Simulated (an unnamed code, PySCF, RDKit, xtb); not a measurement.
# CH3FZn: ranking a sample of isomers, part 2 of 2

Which of a sample of isomers of CH3FZn is the most stable in the gas at 298.15 K, and what are its properties? The sample is small against all isomers, and the most stable one of this formula need not be in it. One structure proposed beforehand is put among the starts (marked given), to see whether the search confirms or beats it.

xtb, the unnamed code and PySCF; isolated molecules. The steps go on from the part before.

## (13) Frequencies after a tight-binding relaxation (GFN2-xTB)

The input, start.xyz:

```xyz
6
c220a
C      0.458114    -0.422042     0.404220
F     -1.788760     1.626907    -1.647523
Zn    -0.718601     0.651090    -0.670359
H      0.027264    -1.420152     0.576886
H      1.431999    -0.550239    -0.092550
H      0.632086     0.050337     1.383127
```

Run with:

```console
$ xtb start.xyz --gfn 2 --ohess tight
```

The program printed, shortened:

```text
* xtb version 6.7.1
[...]
          :  # basis functions                  15          :
[...]
          :  # electrons                        16          :
[...]
          :  Hamiltonian                  GFN2-xTB          :
[...]
          :  net charge                          0          :
          :  unpaired electrons                  0          :
[...]
   *** convergence criteria satisfied after 11 iterations ***
[...]
   *** GEOMETRY OPTIMIZATION CONVERGED AFTER 8 ITERATIONS ***
[...]
   *** convergence criteria satisfied after 3 iterations ***
[...]
         ::                     SUMMARY                     ::
         :::::::::::::::::::::::::::::::::::::::::::::::::::::
         :: total energy              -8.962865278035 Eh    ::
         :: gradient norm              0.000023080980 Eh/a0 ::
         :: HOMO-LUMO gap              5.156503860550 eV    ::
         ::.................................................::
         :: SCC energy                -9.023512278891 Eh    ::
         :: -> isotropic ES            0.078022928872 Eh    ::
         :: -> anisotropic ES          0.001227433869 Eh    ::
         :: -> anisotropic XC          0.001973165741 Eh    ::
         :: -> dispersion             -0.001677610639 Eh    ::
         :: repulsion energy           0.060647000856 Eh    ::
         :: add. restraining           0.000000000000 Eh    ::
         :: total charge               0.000000000000 e     ::
         :::::::::::::::::::::::::::::::::::::::::::::::::::::
[...]
         8        2.0000           -0.4287710             -11.6675 (HOMO)
         9                         -0.2392730              -6.5110 (LUMO)
[...]
     #   Z          covCN         q      C6AA      α(0)
     1   6          3.611    -0.174    24.482     7.144
     2   9          0.675    -0.394    13.461     4.331
     3  30          1.510     0.329   121.182    21.504
     4   1          0.925     0.080     1.982     2.202
     5   1          0.925     0.080     1.982     2.202
     6   1          0.925     0.080     1.982     2.202
[...]
          | TOTAL ENERGY               -8.962865278035 Eh   |
          | TOTAL ENTHALPY             -8.920529440328 Eh   |
          | TOTAL FREE ENERGY          -8.954055538694 Eh   |
          | GRADIENT NORM               0.000023084601 Eh/α |
[...]
```

## (14) Electronic excitations (TD-PBE0/def2-SVPD)

An in-house driver calls PySCF's response routines at TD-PBE0/def2-SVPD; it has no typed input.

The program printed:

```text
coarse grid: 25336 points
cycle   1  E = -1918.3290597096  dE = -3.619e-01  |g| = 8.242e-01  |ddm| = 2.645e+00
cycle   2  E = -1918.0226499036  dE =  3.064e-01  |g| = 1.599e+00  |ddm| = 1.888e+00
cycle   3  E = -1918.4396111726  dE = -4.170e-01  |g| = 1.907e-01  |ddm| = 1.120e+00
cycle   4  E = -1918.4463377034  dE = -6.727e-03  |g| = 5.567e-02  |ddm| = 2.376e-01
cycle   5  E = -1918.4468127609  dE = -4.751e-04  |g| = 9.532e-03  |ddm| = 4.247e-02
cycle   6  E = -1918.4468330928  dE = -2.033e-05  |g| = 2.618e-03  |ddm| = 1.045e-02
cycle   7  E = -1918.4468342856  dE = -1.193e-06  |g| = 2.795e-04  |ddm| = 2.888e-03
final grid: 51968 points
cycle   8  E = -1918.4469059846  dE = -5.578e-08  |g| = 2.474e-04  |ddm| = 2.381e-03
cycle   9  E = -1918.4469059814  dE =  3.214e-09  |g| = 2.737e-04  |ddm| = 5.951e-04
cycle  10  E = -1918.4469059995  dE = -1.815e-08  |g| = 3.622e-05  |ddm| = 3.276e-04
cycle  11  E = -1918.4469059998  dE = -2.651e-10  |g| = 1.330e-05  |ddm| = 4.429e-05
converged SCF energy = -1918.4469059998

Static polarisability (au): isotropic 35.656, principal 30.542 30.542 45.884

Singlet excitations
state   eV       nm        f      main configurations
  1   7.2619    170.7   0.28391   H->L 0.94
  2   7.6048    163.0   0.05308   H->L+1 0.61, H->L+2 0.25, H-1->L 0.10
  3   7.6048    163.0   0.05310   H->L+2 0.61, H->L+1 0.25, H-2->L 0.10
  4   7.7652    159.7   0.05200   H-1->L 0.77
  5   7.7653    159.7   0.05199   H-2->L 0.77
  6   8.4703    146.4   0.00000   H-1->L+1 0.39, H-2->L+2 0.39, H-2->L+1 0.11
  7   8.5106    145.7   0.00002   H-2->L+2 0.32, H-1->L+1 0.32, H-1->L+2 0.18
  8   8.5106    145.7   0.00002   H-2->L+1 0.32, H-1->L+2 0.32, H-2->L+2 0.18

Triplet excitations (Tamm-Dancoff, eV): 6.0844 6.9870 6.9870
```

The roots found:

```csv
excited state,energy (eV),strength
1,7.262,0.2839
2,7.605,0.0531
3,7.605,0.0531
4,7.765,0.0520
5,7.765,0.0520
6,8.470,0.0000
7,8.511,0.0000
8,8.511,0.0000
```

## (15) NMR shieldings (GIAO PBE0/pcSseg-1)

An in-house driver calls PySCF's response routines at GIAO PBE0/pcSseg-1; it has no typed input.

The program printed:

```text
coarse grid: 25336 points
cycle   1  E = -1918.4175114860  dE = -3.647e-01  |g| = 1.209e+00  |ddm| = 2.239e+00
cycle   2  E = -1918.0188510675  dE =  3.987e-01  |g| = 2.325e+00  |ddm| = 1.655e+00
cycle   3  E = -1918.5741608781  dE = -5.553e-01  |g| = 1.216e-01  |ddm| = 1.093e+00
cycle   4  E = -1918.5757362444  dE = -1.575e-03  |g| = 1.040e-01  |ddm| = 1.513e-01
cycle   5  E = -1918.5778614578  dE = -2.125e-03  |g| = 1.648e-02  |ddm| = 5.707e-02
cycle   6  E = -1918.5779032093  dE = -4.175e-05  |g| = 4.480e-03  |ddm| = 9.952e-03
cycle   7  E = -1918.5779055230  dE = -2.314e-06  |g| = 4.897e-04  |ddm| = 2.420e-03
final grid: 51968 points
cycle   8  E = -1918.5780241069  dE = -2.851e-08  |g| = 9.104e-04  |ddm| = 7.603e-04
cycle   9  E = -1918.5780239627  dE =  1.442e-07  |g| = 1.755e-03  |ddm| = 8.442e-04
cycle  10  E = -1918.5780241704  dE = -2.077e-07  |g| = 8.625e-05  |ddm| = 4.862e-04
cycle  11  E = -1918.5780241714  dE = -1.031e-09  |g| = 2.404e-05  |ddm| = 4.895e-05
cycle  12  E = -1918.5780241715  dE = -8.004e-11  |g| = 4.658e-06  |ddm| = 1.746e-05
converged SCF energy = -1918.5780241715

GIAO shielding tensors (ppm)
atom      isotropic    diamagn.    paramagn.     s11        s22        s33       span
  0 C      204.583     248.584     -44.001    201.176    206.286    206.287      5.110
  1 F      388.556     468.925     -80.370    338.306    338.308    489.053    150.747
  2 Zn    1689.251    2521.182    -831.931   1278.685   1278.688   2510.381   1231.696
  3 H       31.338      28.994       2.344     25.545     27.914     40.556     15.011
  4 H       31.338      28.989       2.349     25.545     27.913     40.556     15.011
  5 H       31.338      29.010       2.328     25.545     27.913     40.556     15.011
```

Isotropic shieldings, averaged over atoms that the bond graph makes equivalent (absolute, not shifts):

```csv
atoms,shielding (ppm)
C1,204.6
F2,388.6
Zn3,1689.3
"H4, H5, H6",31.34
```

## (16) The cation at the same geometry (PBE0/def2-TZVPD)

The input, input.yaml:

```yaml
crystal:
  periodic: [false, false, false]
  atoms:
    - {symbol: C, position_ang: [0.458114, -0.422042, 0.404220]}
    - {symbol: F, position_ang: [-1.788760, 1.626907, -1.647523]}
    - {symbol: Zn, position_ang: [-0.718601, 0.651090, -0.670359]}
    - {symbol: H, position_ang: [0.027264, -1.420152, 0.576886]}
    - {symbol: H, position_ang: [1.431999, -0.550239, -0.092550]}
    - {symbol: H, position_ang: [0.632086, 0.050337, 1.383127]}
basis:
  gaussian: {orbitals: def2-TZVPD}
magnetization: {spin_polarized: true, initial_magnetization: 1}
total_charge: 1
hamiltonian: {xc: {name: PBE0}}
```

Run with:

```console
$ dft run input.yaml --threads 2 --pin off --max-ram 5220MiB --events-out events.jsonl --progress --plain --runs-dir runs
```

The program printed:

```text
Warning: RAYON_NUM_THREADS=2 ignored (pool sized by the plan → 2); use --threads N
Functional definition: PBE0
  name "PBE0"
  parameter a = 0.25
  parameter kappa = 0.804
  parameter beta = 0.06672455060314922
  exchange = (1 - a)*pbe_x(kappa = kappa, mu = beta*pi^2/3) + a*exact_x
  correlation = pbe_c(beta = beta)
1061 factors; their error is unknown
mean field evaluation 1: about -52178.9613 eV, gradient 9.1e1 eV
mean field evaluation 2: about -52016.7675 eV, gradient 2.2e2 eV
mean field evaluation 4: about -52191.5028 eV, gradient 5.4e1 eV
mean field evaluation 8: about -52203.2565 eV, gradient 4.3e-1 eV
mean field evaluation 16: about -52203.3524 eV, gradient 2.9e-3 eV
mean field -52203.35236883 eV, -1918.4378148512 hartree, gradient 2.2e-5 eV, S^2 0.755571; 2 other end points of the search recorded, 0 dependent functions left out
reference -52203.35240550 eV, -1918.4378161988 hartree; 24, 23 occupied and 131, 132 virtual orbitals, 1061 factors
Total energy: -52203.35240550 eV, -1918.4378161988 hartree
```

Wall time 6.9 s (2 threads of Arm Neoverse V1, shared host).

Difference from the parent: 11.21 eV.

## (17) The anion at the same geometry (PBE0/def2-TZVPD)

Changes to input.yaml since step 16:

```diff
@@ -11,4 +11,5 @@
   gaussian: {orbitals: def2-TZVPD}
+total_charge: -1
 magnetization: {spin_polarized: true, initial_magnetization: 1}
-total_charge: 1
-hamiltonian: {xc: {name: PBE0}}
+hamiltonian: {xc: pbe0}
+scf: {lower_state_search: "off"}
```

Run with:

```console
$ dft run input.yaml --threads 2 --pin off --max-ram 5220MiB --events-out events.jsonl --progress --plain --runs-dir runs
```

The program printed, shortened:

```text
Warning: RAYON_NUM_THREADS=2 ignored (pool sized by the plan → 2); use --threads N
Functional definition: PBE0
  name "PBE0"
[...]
1061 factors; their error is unknown
[...]
mean field -52213.92012592 eV, -1918.8261727615 hartree, gradient 3.6e-6 eV, S^2 0.750256; 0 other end points of the search recorded, 0 dependent functions left out
reference -52213.92016244 eV, -1918.8261741036 hartree; 25, 24 occupied and 130, 131 virtual orbitals, 1061 factors
Total energy: -52213.92016244 eV, -1918.8261741036 hartree
Checks for a lower state left out: stability, starts, cluster_reference, orbital_swaps, neighbouring_geometries, increment
```

Wall time 64 s (2 threads of Arm Neoverse V1, shared host); peak memory 0.6 GiB.

Parent less the species with the added electron: -0.64 eV. The extra electron isn't bound at this geometry, so the number measures the basis, not the molecule.

## (18) The triplet at the same geometry (PBE0/def2-TZVPD)

Changes to input.yaml since step 17:

```diff
@@ -10,6 +10,8 @@
 basis:
-  gaussian: {orbitals: def2-TZVPD}
-total_charge: -1
-magnetization: {spin_polarized: true, initial_magnetization: 1}
-hamiltonian: {xc: pbe0}
-scf: {lower_state_search: "off"}
+  gaussian:
+    orbitals: def2-TZVPD
+magnetization:
+  spin_polarized: true
+  initial_magnetization: 2
+hamiltonian:
+  xc: pbe0
```

Run with:

```console
$ dft run input.yaml --threads 2 --pin off --max-ram 5220MiB --events-out events.jsonl --progress --plain --runs-dir runs
```

The program printed:

```text
Warning: RAYON_NUM_THREADS=2 ignored (pool sized by the plan → 2); use --threads N
Functional definition: PBE0
  name "PBE0"
  parameter a = 0.25
  parameter kappa = 0.804
  parameter beta = 0.06672455060314922
  exchange = (1 - a)*pbe_x(kappa = kappa, mu = beta*pi^2/3) + a*exact_x
  correlation = pbe_c(beta = beta)
1061 factors; their error is unknown
mean field evaluation 1: about -52194.8736 eV, gradient 6.8e1 eV
mean field evaluation 2: about -52161.8160 eV, gradient 1.5e2 eV
mean field evaluation 4: about -52206.9186 eV, gradient 2.1e1 eV
mean field evaluation 8: about -52208.3477 eV, gradient 1.2e-1 eV
mean field evaluation 16: about -52208.4427 eV, gradient 2.2e-3 eV
mean field evaluation 32: about -52207.4303 eV, gradient 1.0e1 eV
mean field -52208.44265170 eV, -1918.6248792966 hartree, gradient 3.5e-5 eV, S^2 2.004753; 4 other end points of the search recorded, 0 dependent functions left out
reference -52208.44269157 eV, -1918.6248807616 hartree; 25, 23 occupied and 130, 132 virtual orbitals, 1061 factors
Total energy: -52208.44269157 eV, -1918.6248807616 hartree
```

Wall time 8.4 s (2 threads of Arm Neoverse V1, shared host).

It lies 6.12 eV above the singlet.

## (19) Stability of the closed-shell solution (PBE0/def2-SVP)

The input, calc.py:

```python
from pyscf import gto, dft

system = gto.M(
    atom=[
    ('C', (0.458114, -0.422042, 0.404220)),
    ('F', (-1.788760, 1.626907, -1.647523)),
    ('Zn', (-0.718601, 0.651090, -0.670359)),
    ('H', (0.027264, -1.420152, 0.576886)),
    ('H', (1.431999, -0.550239, -0.092550)),
    ('H', (0.632086, 0.050337, 1.383127)),
],
    verbose=3,
    basis='def2-svp',
    max_memory=3720,
)

mf = dft.RKS(system, xc='pbe0')
mf = mf.density_fit(auxbasis='def2-universal-jkfit')
mf.max_cycle = 100
mf.grids.level = 3
mf.kernel()
if not mf.converged:
    mf = mf.newton().run(mf.mo_coeff, mf.mo_occ)

energy = mf.e_tot
print('Final energy', energy)
mo_i, mo_e, stable_i, stable_e = mf.stability(internal=True, external=True, return_status=True)
print('stable: internal', stable_i, 'external', stable_e)
```

Run with:

```console
$ OMP_NUM_THREADS=2 python calc.py
```

The program printed:

```text
converged SCF energy = -1918.41538512799
Final energy -1918.415385127994
<class 'pyscf.df.df_jk.DFRKS'> wavefunction is stable in the internal stability analysis
<class 'pyscf.df.df_jk.DFRKS'> wavefunction is stable in the real -> complex stability analysis
<class 'pyscf.df.df_jk.DFRKS'> wavefunction is stable in the RHF/RKS -> UHF/UKS stability analysis
stable: internal True external True
```

## (20) Results

This closing draws on all 2 parts.

| quantity | value |
| --- | --- |
| lowest structure found | [CH3][Zn][F], singlet, C3v |
| next finalist | [F][CH2][ZnH] ‡, singlet, 48.5 kcal/mol higher in G |
| share at equilibrium, among the finalists | 100.0 % |
| funnel | 8 starts, 2 minima at GFN2-xTB, 4 screening runs, 3 relaxed, 2 ranked |
| harmonic wavenumbers, lowest and highest (PBE0-D4/def2-SVP) | 138 and 3174 cm⁻¹ |
| rotational constants, same geometry | 5.262, 0.1405 cm⁻¹ |
| dipole moment (PBE0/def2-TZVPD) | 2.76 D |
| HOMO energy (PBE0/def2-TZVPD) | -8.80 eV |
| LUMO energy (PBE0/def2-TZVPD) | -0.68 eV |
| HOMO–LUMO gap (PBE0/def2-TZVPD) | 8.11 eV |
| lowest excitation (TD-PBE0/def2-SVPD) | 7.26 eV (f = 0.284) |
| lowest triplet excitation, same level, Tamm-Dancoff | 6.08 eV |
| vertical ionisation energy | 11.21 eV |
| vertical electron affinity | -0.64 eV (unbound: the value depends on the basis) |
| vertical triplet less singlet | +6.12 eV |

**Reading.** The search ends on `[CH3][Zn][F]`. The margin of 48.5 kcal/mol over the next finalist is beyond the usual error of the last level; it says nothing of structures that weren't ranked. GFN2-xTB, HF/STO-3G, r2SCAN-D4/def2-SVP, PBE0-D4/def2-SVP, HF/def2-TZVP and MP2/def2-TZVP already put its bonding pattern lowest among the structures in one piece. The structure proposed beforehand is the winner. Lowest found is not proven lowest: the search is finite, and each finalist counts with one conformer. Only 1 drawn pattern was tried, so whole families of isomers are missing, and the result ranks this sample alone.

‡ marks the bonded skeleton alone, with all bonds drawn single: no Lewis structure was assigned that passes a check against the bond lengths.
